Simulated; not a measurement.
**Sn3Br2: a trial structure relaxed**

Aim: relax Sn3Br2 from this start, anti-corundum type (R-3c, No. 167), and see where it ends.

Computed with an electronic-structure code (DFT PBE, scalar-relativistic, plane waves, PAW, unless a step's input says otherwise).

1 further run of the same task is left out (it didn't finish).

### Step 1. The structure to begin with

It takes space group R-3c (No. 167, trigonal). Conventional cell: a = 7.064 Å, b = 7.064 Å, c = 19.287 Å, α = 90.00°, β = 90.00°, γ = 120.00°. Around Sn (site symmetry 2) lie 4 Br at 2.75 to 2.93 Å. Br (site symmetry 3) has 6 Sn at 2.75 to 2.93 Å as nearest neighbours.

As a file:

```cif
data_structure
_symmetry_space_group_name_H-M 'P 1'
_symmetry_Int_Tables_number 1
_cell_length_a 7.6137
_cell_length_b 7.6137
_cell_length_c 7.6137
_cell_angle_alpha 55.281
_cell_angle_beta 55.281
_cell_angle_gamma 55.281
_cell_volume 277.86
loop_
_atom_site_label
_atom_site_type_symbol
_atom_site_fract_x
_atom_site_fract_y
_atom_site_fract_z
_atom_site_occupancy
Sn1 Sn 0.05625 0.44375 0.75000 1
Sn2 Sn 0.75000 0.05625 0.44375 1
Sn3 Sn 0.44375 0.75000 0.05625 1
Sn4 Sn 0.94375 0.55625 0.25000 1
Sn5 Sn 0.25000 0.94375 0.55625 1
Sn6 Sn 0.55625 0.25000 0.94375 1
Br1 Br 0.85218 0.85218 0.85218 1
Br2 Br 0.64782 0.64782 0.64782 1
Br3 Br 0.14782 0.14782 0.14782 1
Br4 Br 0.35218 0.35218 0.35218 1
```

### Step 2. Probe: one point at the start

input.yaml reads:

```yaml
crystal:
  lattice:
    - [3.5321794502, 2.0393047563, 6.4290970288]
    - [-3.5321794502, 2.0393047563, 6.4290970288]
    - [0.0, -4.0786095128, 6.4290970288]
  atoms:
    - { symbol: Sn, position: [0.05625, 0.44375, 0.75] }
    - { symbol: Sn, position: [0.75, 0.05625, 0.44375] }
    - { symbol: Sn, position: [0.44375, 0.75, 0.05625] }
    - { symbol: Sn, position: [0.94375, 0.55625, 0.25] }
    - { symbol: Sn, position: [0.25, 0.94375, 0.55625] }
    - { symbol: Sn, position: [0.55625, 0.25, 0.94375] }
    - { symbol: Br, position: [0.85218, 0.85218, 0.85218] }
    - { symbol: Br, position: [0.64782, 0.64782, 0.64782] }
    - { symbol: Br, position: [0.14782, 0.14782, 0.14782] }
    - { symbol: Br, position: [0.35218, 0.35218, 0.35218] }
basis:
  ecutwfc: 420
kpoints:
  mp_grid: { grid: [3, 3, 3] }
hamiltonian:
  xc: pbe
scf:
  occupations: { method: gaussian, width: 0.1 }
  lower_state_search: "off"
output:
  forces: true
  stress: true
  eigenvalues: true
```

Launch:

```console
> dft run input.yaml --threads 1 --pin off --max-ram 2560MiB --backend cpu --events-out ev --progress --plain --runs-dir out
```

What it wrote, cut to the lines that bear on the results:

```text
[...]
SCF converged after 7 iterations
Free energy (F): -47272.423668 eV
[...]
E sigma→0 (E₀):  -47272.411824 eV
Entropy (-TS):   -0.023688 eV (-2.369 meV/atom)
Fermi energy:    9.428629 eV
[...]
--- Forces (eV/Å), atoms counted from 1 ---
  atom   1  Sn     0.19025292     0.00000000     0.00000000
  atom   2  Sn    -0.09512646     0.16476386     0.00000000
  atom   3  Sn    -0.09512646    -0.16476386    -0.00000000
  atom   4  Sn    -0.19025292     0.00000000     0.00000000
  atom   5  Sn     0.09512646    -0.16476386    -0.00000000
  atom   6  Sn     0.09512646     0.16476386     0.00000000
  atom   7  Br    -0.00000000     0.00000000    -0.50243519
  atom   8  Br    -0.00000000    -0.00000000     0.50243519
[...]
--- Stress (GPa, compression-positive) ---
       13.742999       0.000000      -0.000000
        0.000000      13.742999       0.000000
        0.000000       0.000000      10.648673
  P = ⅓ Tr σ = 12.7116 GPa (127.116 kbar)
--- Band table (eV; the first three rows and the last of 6) ---
[...]
```

Run time: 8 s. Hardware: 1 thread of Intel Xeon 6975P-C (Granite Rapids), shared host; peak memory 0.56 GiB.

Read-out: pressure 12.7 GPa, largest force 0.50 eV/Å, gap on this mesh none (metal). With stress or forces this large, a rough relaxation on a coarse mesh goes ahead of the careful one.

(Part 1 of 4 ends here.)
